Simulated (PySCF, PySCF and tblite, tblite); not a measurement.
# C4H8S2Se: a path driven as rotation about a bond, and NMR exchange, part 2 of 2

PySCF and tblite. Atoms count from 0. The steps go on from the part before.

### Step 9. Shieldings, end: revPBE/pcSseg-1

What the job is given:

```
{"job": {"kind": "nmr", "xc": "revPBE", "basis": "pcSseg-1", "pop": false}, "charge": 0, "multiplicity": 1}
C      1.117805     1.538003     0.437908
C      0.326233     0.534334     0.786620
S     -0.947705    -0.164501    -0.244270
S     -0.757885     0.777069    -2.027178
C      0.501858    -0.251645    -2.854296
Se     0.557297    -0.371287     2.460247
C     -1.243984    -1.068803     2.746975
H      1.870337     1.899560     1.118081
H      1.035174     2.031727    -0.516197
H      0.645498     0.180001    -3.838907
H      0.137597    -1.270582    -2.936968
H      1.427333    -0.215388    -2.287291
H     -1.244982    -1.509830     3.740343
H     -1.957916    -0.251182     2.697946
H     -1.471025    -1.824842     2.000197
```

Standard output:

```text
coarse grid: 60464 points
cycle   1  E = -3354.3720085487  dE = -3.943e-01  |g| = 9.618e-01  |ddm| = 3.987e+00
cycle   2  E = -3354.2096836395  dE =  1.623e-01  |g| = 1.091e+00  |ddm| = 1.355e+00
cycle   3  E = -3354.4037007864  dE = -1.940e-01  |g| = 4.339e-01  |ddm| = 1.427e+00
cycle   4  E = -3354.4543983483  dE = -5.070e-02  |g| = 1.614e-01  |ddm| = 6.766e-01
cycle   5  E = -3354.4605360908  dE = -6.138e-03  |g| = 5.850e-02  |ddm| = 2.260e-01
cycle   6  E = -3354.4614250707  dE = -8.890e-04  |g| = 1.457e-02  |ddm| = 7.536e-02
cycle   7  E = -3354.4614759314  dE = -5.086e-05  |g| = 6.887e-03  |ddm| = 2.399e-02
cycle   8  E = -3354.4614890348  dE = -1.310e-05  |g| = 1.213e-03  |ddm| = 8.367e-03
cycle   9  E = -3354.4614894323  dE = -3.975e-07  |g| = 3.230e-04  |ddm| = 1.893e-03
final grid: 124376 points
cycle  10  E = -3354.4615274960  dE =  6.879e-09  |g| = 5.740e-04  |ddm| = 2.377e-03
cycle  11  E = -3354.4615272647  dE =  2.313e-07  |g| = 1.074e-03  |ddm| = 1.758e-03
cycle  12  E = -3354.4615275876  dE = -3.229e-07  |g| = 9.616e-05  |ddm| = 1.120e-03
cycle  13  E = -3354.4615275899  dE = -2.385e-09  |g| = 2.330e-05  |ddm| = 1.126e-04
cycle  14  E = -3354.4615275901  dE = -1.432e-10  |g| = 7.728e-06  |ddm| = 3.649e-05
converged SCF energy = -3354.4615275901

GIAO shielding tensors (ppm)
atom      isotropic    diamagn.    paramagn.     s11        s22        s33       span
  0 C       78.855     251.054    -172.199    -25.692     95.026    167.232    192.924
  1 C       34.186     262.189    -228.002    -55.777     46.521    111.816    167.593
  2 S      351.008    1057.981    -706.973    233.728    302.911    516.385    282.657
  3 S      480.922    1057.654    -576.732    272.667    469.561    700.539    427.872
  4 C      156.725     251.153     -94.428    124.154    160.714    185.306     61.152
  5 Se    1351.851    2996.417   -1644.566    846.901   1241.212   1967.441   1120.541
  6 C      168.276     248.119     -79.843    153.736    169.035    182.057     28.320
  7 H       26.271      30.406      -4.135     22.605     24.289     31.920      9.315
  8 H       25.582      31.632      -6.050     21.976     24.803     29.967      7.991
  9 H       30.089      28.714       1.375     24.965     26.583     38.719     13.755
 10 H       29.589      30.129      -0.539     25.044     27.434     36.289     11.245
 11 H       29.313      31.351      -2.038     23.822     29.292     34.827     11.005
 12 H       30.165      27.321       2.844     24.699     26.760     39.036     14.337
 13 H       29.156      29.592      -0.436     24.038     26.968     36.463     12.425
 14 H       28.848      30.469      -1.621     22.679     28.347     35.517     12.837
```

Run time: 66 s. Hardware: 1 thread of Arm Neoverse N1, shared host; peak memory 0.76 GiB.

In short: HOMO -4.98 eV, LUMO -1.55 eV; dipole 1.08 D.

### Step 10. Kinetics and line shapes

What the job is given:

```
{"job": {"smiles": "C=C(SSC)[Se]C", "charge": 0, "mult": 1, "motion": "rotation", "what": "dichalcogenide", "atoms": [2, 3], "drives": [{"terms": [["t", [1, 2, 3, 4], 1.0]], "by": 180, "n": 12}], "study": "path", "level": {"kind": "nmr", "xc": "revPBE", "basis": "pcSseg-1"}, "fields": [100, 400, 500], "first": 5, "seed": 3, "kind": "path"}, "charge": 0, "multiplicity": 1}
C      1.347210     1.738004     0.876912
C      0.416083     0.798402     0.783573
S     -0.946356     1.008250    -0.358417
S     -0.895080    -0.737448    -1.400529
C      0.471046    -0.432453    -2.563040
Se     0.513591    -0.826765     1.806751
C     -1.391340    -1.115102     2.121595
H      2.152224     1.650919     1.588118
H      1.320867     2.619386     0.258656
H      0.548529    -1.321859    -3.179027
H      1.390297    -0.280341    -2.004276
H      0.238554     0.433835    -3.174416
H     -1.464433    -1.924093     2.843581
H     -1.823351    -0.205087     2.530712
H     -1.882255    -1.397659     1.193204
```

Standard output:

```text
stationary points (kcal/mol above the start)
  n  kind          group   xTB      DFT    lowest mode
  0  minimum      C1       0.00     0.00      20.5
  1  saddle       C1       7.42     8.93    -101.8
  2  minimum      C1      -0.32     1.53      25.4

GFN2-xTB energies: T/K, barrier G, reaction G (kcal/mol), k forward, k back (1/s)
 150.00     7.60    -0.27       26.4       10.8
 200.00     7.74    -0.27   1.45e+04   7.28e+03
 250.00     7.89    -0.29    6.6e+05   3.72e+05
 298.15     8.04    -0.30   7.92e+06   4.79e+06
 350.00     8.21    -0.31   5.44e+07   3.46e+07
 400.00     8.38    -0.33    2.2e+08   1.45e+08
 500.00     8.73    -0.37   1.59e+09   1.09e+09

revPBE/pcSseg-1 + D3(BJ) energies: T/K, barrier G, reaction G (kcal/mol), k forward, k back (1/s)
 150.00     9.11     1.59      0.168       34.4
 200.00     9.25     1.58        327   1.74e+04
 250.00     9.40     1.57   3.17e+04   7.46e+05
 298.15     9.55     1.56   6.22e+05    8.6e+06
 350.00     9.72     1.54   6.22e+06    5.7e+07
 400.00     9.89     1.52    3.3e+07   2.24e+08
 500.00    10.24     1.48   3.48e+08   1.54e+09
```

Barriers by level (kcal/mol; entropies in cal/(mol K)). Zero-point and thermal terms come from xTB in every row. ΔG‡ leaves symmetry out; the rate counts one path; effective ΔG‡, where given, is the barrier that would give that rate by Eyring's equation alone:

```csv
level,ΔE‡,with zero-point,ΔH‡,ΔS‡,ΔG‡ (298 K),ΔE of reaction,k at 298 K (1/s),effective ΔG‡
GFN2-xTB,7.42,7.31,6.73,-4.4,8.04,-0.32,7.9e+06,8.04
revPBE/pcSseg-1 + D3(BJ),8.93,8.82,8.24,-4.4,9.55,1.53,6.2e+05,9.55
```

Sites that the driver pairs across this motion, and where their lines would merge (no couplings; faster rotations or exchange between molecules can average them sooner):

```csv
nucleus,sites: shielding (ppm),proton frequency (MHz),spread (Hz),coalescence (K),lines at 298 K
$^{77}$Se,Se5: 1424; Se5 (end): 1352,500,6882,not given,–
$^{13}$C,C0: 60.7; C0 (end): 78.9,500,2289,not given,–
$^{13}$C,C1: 19.6; C1 (end): 34.2,500,1839,not given,–
$^{13}$C,C6: 163.0; C6 (end): 168.3,500,669,not given,–
$^{1}$H,H7: 25.82; H7 (end): 26.27,500,228,not given,–
$^{1}$H,"H12, H13, H14: 29.64; H12, H13, H14 (end): 29.39",500,126,not given,–
$^{13}$C,C4: 155.9; C4 (end): 156.7,500,105,not given,–
$^{1}$H,"H9, H10, H11: 29.57; H9, H10, H11 (end): 29.66",500,48,not given,–
```

A dash: the driver gave no coalescence for this row (it judged the minor form too scarce).

Rows that set an atom against itself at the end compare its shielding in the two forms.

### Step 11. Shieldings, start: BHandHLYP/pcSseg-1

What the job is given:

```
{"job": {"kind": "nmr", "xc": "BHandHLYP", "basis": "pcSseg-1", "pop": false}, "charge": 0, "multiplicity": 1}
C      1.347210     1.738004     0.876912
C      0.416083     0.798402     0.783573
S     -0.946356     1.008250    -0.358417
S     -0.895080    -0.737448    -1.400529
C      0.471046    -0.432453    -2.563040
Se     0.513591    -0.826765     1.806751
C     -1.391340    -1.115102     2.121595
H      2.152224     1.650919     1.588118
H      1.320867     2.619386     0.258656
H      0.548529    -1.321859    -3.179027
H      1.390297    -0.280341    -2.004276
H      0.238554     0.433835    -3.174416
H     -1.464433    -1.924093     2.843581
H     -1.823351    -0.205087     2.530712
H     -1.882255    -1.397659     1.193204
```

Standard output:

```text
coarse grid: 60464 points
cycle   1  E = -3354.6609702982  dE = -1.723e-01  |g| = 6.139e-01  |ddm| = 3.806e+00
cycle   2  E = -3354.6782721385  dE = -1.730e-02  |g| = 3.655e-01  |ddm| = 5.090e-01
cycle   3  E = -3354.6929407901  dE = -1.467e-02  |g| = 1.409e-01  |ddm| = 3.696e-01
cycle   4  E = -3354.6977271508  dE = -4.786e-03  |g| = 3.887e-02  |ddm| = 1.610e-01
cycle   5  E = -3354.6980353062  dE = -3.082e-04  |g| = 7.122e-03  |ddm| = 3.901e-02
cycle   6  E = -3354.6980455722  dE = -1.027e-05  |g| = 2.363e-03  |ddm| = 1.242e-02
cycle   7  E = -3354.6980473366  dE = -1.764e-06  |g| = 5.921e-04  |ddm| = 3.998e-03
final grid: 124376 points
cycle   8  E = -3354.6980905677  dE = -6.731e-08  |g| = 5.151e-04  |ddm| = 1.718e-03
cycle   9  E = -3354.6980905570  dE =  1.074e-08  |g| = 5.735e-04  |ddm| = 1.290e-03
cycle  10  E = -3354.6980906460  dE = -8.905e-08  |g| = 3.881e-05  |ddm| = 6.744e-04
cycle  11  E = -3354.6980906464  dE = -3.747e-10  |g| = 1.835e-05  |ddm| = 5.882e-05
converged SCF energy = -3354.6980906464

GIAO shielding tensors (ppm)
atom      isotropic    diamagn.    paramagn.     s11        s22        s33       span
  0 C       54.698     251.621    -196.923    -65.749     85.473    144.370    210.119
  1 C       21.055     261.010    -239.955    -79.453     38.765    103.854    183.307
  2 S      377.154    1056.885    -679.730    244.189    313.026    574.249    330.060
  3 S      473.363    1056.800    -583.437    337.709    353.461    728.921    391.212
  4 C      161.015     249.985     -88.970    133.434    162.829    186.783     53.349
  5 Se    1543.957    2997.429   -1453.471   1127.463   1331.176   2173.234   1045.771
  6 C      168.809     246.127     -77.318    151.028    171.565    183.836     32.807
  7 H       25.935      30.498      -4.563     21.102     23.719     32.985     11.882
  8 H       25.698      31.045      -5.347     20.854     24.348     31.891     11.037
  9 H       30.040      29.001       1.039     24.767     26.265     39.087     14.321
 10 H       29.468      31.088      -1.620     23.681     29.834     34.889     11.208
 11 H       29.671      29.542       0.129     24.629     27.217     37.166     12.537
 12 H       30.316      27.946       2.370     24.414     26.540     39.993     15.579
 13 H       29.627      28.938       0.689     24.415     26.426     38.040     13.625
 14 H       29.514      30.061      -0.547     22.699     30.615     35.227     12.528
```

It took 51 s on 1 thread of Arm Neoverse N1, shared host; peak memory 0.96 GiB.

In short: HOMO -7.05 eV, LUMO 0.34 eV; dipole 0.96 D.

### Step 12. Single-point energy, saddle of leg 1: BHandHLYP/pcSseg-1

What the job is given:

```
{"job": {"kind": "sp", "xc": "BHandHLYP", "basis": "pcSseg-1", "pop": false}, "charge": 0, "multiplicity": 1}
C      1.304703     1.835694     0.339456
C      0.326499     0.970264     0.576050
S     -1.293041     1.236154    -0.098801
S     -1.218720     0.261793    -1.970039
C      0.413640    -0.526071    -2.017408
Se     0.618813    -0.577533     1.694132
C     -1.197722    -1.284498     1.767706
H      2.284336     1.695209     0.769065
H      1.150064     2.703360    -0.279356
H      0.453206    -1.012993    -2.986619
H      0.506169    -1.265813    -1.226454
H      1.198003     0.221985    -1.941808
H     -1.160559    -2.157407     2.414349
H     -1.857211    -0.529259     2.187932
H     -1.528181    -1.570884     0.771794
```

Standard output:

```text
coarse grid: 60464 points
cycle   1  E = -3354.6432875855  dE = -2.152e-01  |g| = 6.199e-01  |ddm| = 3.804e+00
cycle   2  E = -3354.6586602145  dE = -1.537e-02  |g| = 3.869e-01  |ddm| = 5.858e-01
cycle   3  E = -3354.6762100264  dE = -1.755e-02  |g| = 1.473e-01  |ddm| = 4.177e-01
cycle   4  E = -3354.6814863724  dE = -5.276e-03  |g| = 3.923e-02  |ddm| = 1.662e-01
cycle   5  E = -3354.6817914032  dE = -3.050e-04  |g| = 7.091e-03  |ddm| = 3.760e-02
cycle   6  E = -3354.6818014077  dE = -1.000e-05  |g| = 2.235e-03  |ddm| = 1.225e-02
cycle   7  E = -3354.6818029774  dE = -1.570e-06  |g| = 5.845e-04  |ddm| = 3.787e-03
final grid: 124376 points
cycle   8  E = -3354.6817678131  dE = -1.166e-07  |g| = 4.797e-04  |ddm| = 2.079e-03
cycle   9  E = -3354.6817678128  dE =  3.365e-10  |g| = 5.237e-04  |ddm| = 1.053e-03
cycle  10  E = -3354.6817678833  dE = -7.051e-08  |g| = 4.667e-05  |ddm| = 5.048e-04
cycle  11  E = -3354.6817678840  dE = -6.448e-10  |g| = 2.612e-05  |ddm| = 8.631e-05
converged SCF energy = -3354.6817678840
```

Run time: 25 s. Hardware: 1 thread of Arm Neoverse N1, shared host; peak memory 0.77 GiB.

In short: HOMO -6.94 eV, LUMO -0.41 eV; dipole 1.71 D.

### Step 13. Shieldings, end: BHandHLYP/pcSseg-1

What the job is given:

```
{"job": {"kind": "nmr", "xc": "BHandHLYP", "basis": "pcSseg-1", "pop": false}, "charge": 0, "multiplicity": 1}
C      1.117805     1.538003     0.437908
C      0.326233     0.534334     0.786620
S     -0.947705    -0.164501    -0.244270
S     -0.757885     0.777069    -2.027178
C      0.501858    -0.251645    -2.854296
Se     0.557297    -0.371287     2.460247
C     -1.243984    -1.068803     2.746975
H      1.870337     1.899560     1.118081
H      1.035174     2.031727    -0.516197
H      0.645498     0.180001    -3.838907
H      0.137597    -1.270582    -2.936968
H      1.427333    -0.215388    -2.287291
H     -1.244982    -1.509830     3.740343
H     -1.957916    -0.251182     2.697946
H     -1.471025    -1.824842     2.000197
```

Standard output:

```text
coarse grid: 60464 points
cycle   1  E = -3354.6564402413  dE = -1.459e-01  |g| = 6.266e-01  |ddm| = 3.809e+00
cycle   2  E = -3354.6714153936  dE = -1.498e-02  |g| = 3.995e-01  |ddm| = 5.522e-01
cycle   3  E = -3354.6912974681  dE = -1.988e-02  |g| = 1.476e-01  |ddm| = 4.035e-01
cycle   4  E = -3354.6966477174  dE = -5.350e-03  |g| = 4.069e-02  |ddm| = 1.757e-01
cycle   5  E = -3354.6969907027  dE = -3.430e-04  |g| = 7.755e-03  |ddm| = 4.144e-02
cycle   6  E = -3354.6970042692  dE = -1.357e-05  |g| = 2.504e-03  |ddm| = 1.307e-02
cycle   7  E = -3354.6970062442  dE = -1.975e-06  |g| = 6.676e-04  |ddm| = 3.896e-03
final grid: 124376 points
cycle   8  E = -3354.6970219139  dE = -3.989e-08  |g| = 6.387e-04  |ddm| = 1.784e-03
cycle   9  E = -3354.6970218853  dE =  2.863e-08  |g| = 7.336e-04  |ddm| = 1.621e-03
cycle  10  E = -3354.6970220300  dE = -1.447e-07  |g| = 4.716e-05  |ddm| = 8.944e-04
cycle  11  E = -3354.6970220306  dE = -5.707e-10  |g| = 2.392e-05  |ddm| = 6.945e-05
converged SCF energy = -3354.6970220306

GIAO shielding tensors (ppm)
atom      isotropic    diamagn.    paramagn.     s11        s22        s33       span
  0 C       72.161     251.994    -179.832    -47.291     94.859    168.916    216.207
  1 C       31.972     261.277    -229.305    -77.126     48.695    124.348    201.473
  2 S      391.339    1057.347    -666.008    280.137    323.088    570.793    290.656
  3 S      519.698    1057.314    -537.615    336.714    472.233    750.148    413.434
  4 C      161.290     250.298     -89.008    129.014    166.986    187.869     58.855
  5 Se    1488.499    2996.304   -1507.804    961.102   1366.742   2137.654   1176.552
  6 C      173.454     247.246     -73.793    158.146    177.503    184.712     26.566
  7 H       26.308      30.374      -4.066     22.499     24.003     32.423      9.924
  8 H       25.658      31.574      -5.916     21.772     24.695     30.507      8.735
  9 H       30.223      28.681       1.542     24.869     26.484     39.317     14.448
 10 H       29.639      29.960      -0.321     24.799     27.499     36.619     11.819
 11 H       29.473      31.131      -1.658     23.708     29.613     35.099     11.391
 12 H       30.296      27.524       2.772     24.414     26.653     39.820     15.406
 13 H       29.378      29.359       0.019     23.995     27.175     36.964     12.970
 14 H       29.086      30.144      -1.058     22.694     28.591     35.975     13.281
```

It took 52 s on 1 thread of Arm Neoverse N1, shared host; peak memory 0.99 GiB.

Key values: HOMO -7.04 eV, LUMO 0.43 eV; dipole 1.10 D.

### Step 14. Second level: BHandHLYP/pcSseg-1 + D3(BJ)

What the job is given:

```
{"job": {"smiles": "C=C(SSC)[Se]C", "charge": 0, "mult": 1, "motion": "rotation", "what": "dichalcogenide", "atoms": [2, 3], "drives": [{"terms": [["t", [1, 2, 3, 4], 1.0]], "by": 180, "n": 12}], "study": "path", "level": {"kind": "nmr", "xc": "BHandHLYP", "basis": "pcSseg-1", "wide": true}, "fields": [100, 400, 500], "first": 5, "seed": 3, "kind": "pathvar"}, "charge": 0, "multiplicity": 1}
C      1.347210     1.738004     0.876912
C      0.416083     0.798402     0.783573
S     -0.946356     1.008250    -0.358417
S     -0.895080    -0.737448    -1.400529
C      0.471046    -0.432453    -2.563040
Se     0.513591    -0.826765     1.806751
C     -1.391340    -1.115102     2.121595
H      2.152224     1.650919     1.588118
H      1.320867     2.619386     0.258656
H      0.548529    -1.321859    -3.179027
H      1.390297    -0.280341    -2.004276
H      0.238554     0.433835    -3.174416
H     -1.464433    -1.924093     2.843581
H     -1.823351    -0.205087     2.530712
H     -1.882255    -1.397659     1.193204
```

Standard output:

```text
stationary points (kcal/mol above the start)
  n  kind          group   xTB      DFT    lowest mode
  0  minimum      C1       0.00     0.00      20.5
  1  saddle       C1       7.42     9.77    -101.8
  2  minimum      C1      -0.32     1.55      25.4

GFN2-xTB energies: T/K, barrier G, reaction G (kcal/mol), k forward, k back (1/s)
 150.00     7.60    -0.27       26.4       10.8
 200.00     7.74    -0.27   1.45e+04   7.28e+03
 250.00     7.89    -0.29    6.6e+05   3.72e+05
 298.15     8.04    -0.30   7.92e+06   4.79e+06
 350.00     8.21    -0.31   5.44e+07   3.46e+07
 400.00     8.38    -0.33    2.2e+08   1.45e+08
 500.00     8.73    -0.37   1.59e+09   1.09e+09

revPBE/pcSseg-1 + D3(BJ) energies: T/K, barrier G, reaction G (kcal/mol), k forward, k back (1/s)
 150.00     9.11     1.59      0.168       34.4
 200.00     9.25     1.58        327   1.74e+04
 250.00     9.40     1.57   3.17e+04   7.46e+05
 298.15     9.55     1.56   6.22e+05    8.6e+06
 350.00     9.72     1.54   6.22e+06    5.7e+07
 400.00     9.89     1.52    3.3e+07   2.24e+08
 500.00    10.24     1.48   3.48e+08   1.54e+09

BHandHLYP/pcSseg-1 + D3(BJ) energies: T/K, barrier G, reaction G (kcal/mol), k forward, k back (1/s)
 150.00     9.94     1.61     0.0103       2.27
 200.00    10.08     1.60       40.2   2.27e+03
 250.00    10.23     1.59   5.93e+03   1.46e+05
 298.15    10.38     1.58   1.52e+05   2.19e+06
 350.00    10.55     1.56   1.88e+06   1.78e+07
 400.00    10.72     1.55   1.16e+07   8.08e+07
 500.00    11.07     1.50    1.5e+08   6.84e+08
```

Barriers by level (kcal/mol; entropies in cal/(mol K)). Zero-point and thermal terms come from xTB in every row. ΔG‡ leaves symmetry out; the rate counts one path; effective ΔG‡, where given, is the barrier that would give that rate by Eyring's equation alone:

```csv
level,ΔE‡,with zero-point,ΔH‡,ΔS‡,ΔG‡ (298 K),ΔE of reaction,k at 298 K (1/s),effective ΔG‡
GFN2-xTB,7.42,7.31,6.73,-4.4,8.04,-0.32,7.9e+06,8.04
revPBE/pcSseg-1 + D3(BJ),8.93,8.82,8.24,-4.4,9.55,1.53,6.2e+05,9.55
BHandHLYP/pcSseg-1 + D3(BJ),9.77,9.65,9.07,-4.4,10.38,1.55,1.5e+05,10.38
```

### Step 15. Summary of results

What follows sums up all 2 parts.

| quantity | value |
| --- | --- |
| barrier (revPBE/pcSseg-1 + D3(BJ)) | ΔE‡ 8.9, ΔG‡(298 K) 9.6 kcal/mol |
| barrier (GFN2-xTB) | ΔE‡ 7.4 kcal/mol |
| rate at 298 K | 6.2e+05 s⁻¹ |
| end of the path | 1.5 kcal/mol from the start |

What this shows: The barrier is 8.9 kcal/mol at the DFT level (xTB: 7.4); with thermal terms and the count of paths the DFT value gives a rate of 6.2e+05 s⁻¹ at 298 K. An error of 1.4 kcal/mol changes that rate tenfold. It was not proven that each saddle links the two ends. BHandHLYP/pcSseg-1 + D3(BJ) moves the barrier from 8.9 to 9.8 kcal/mol.
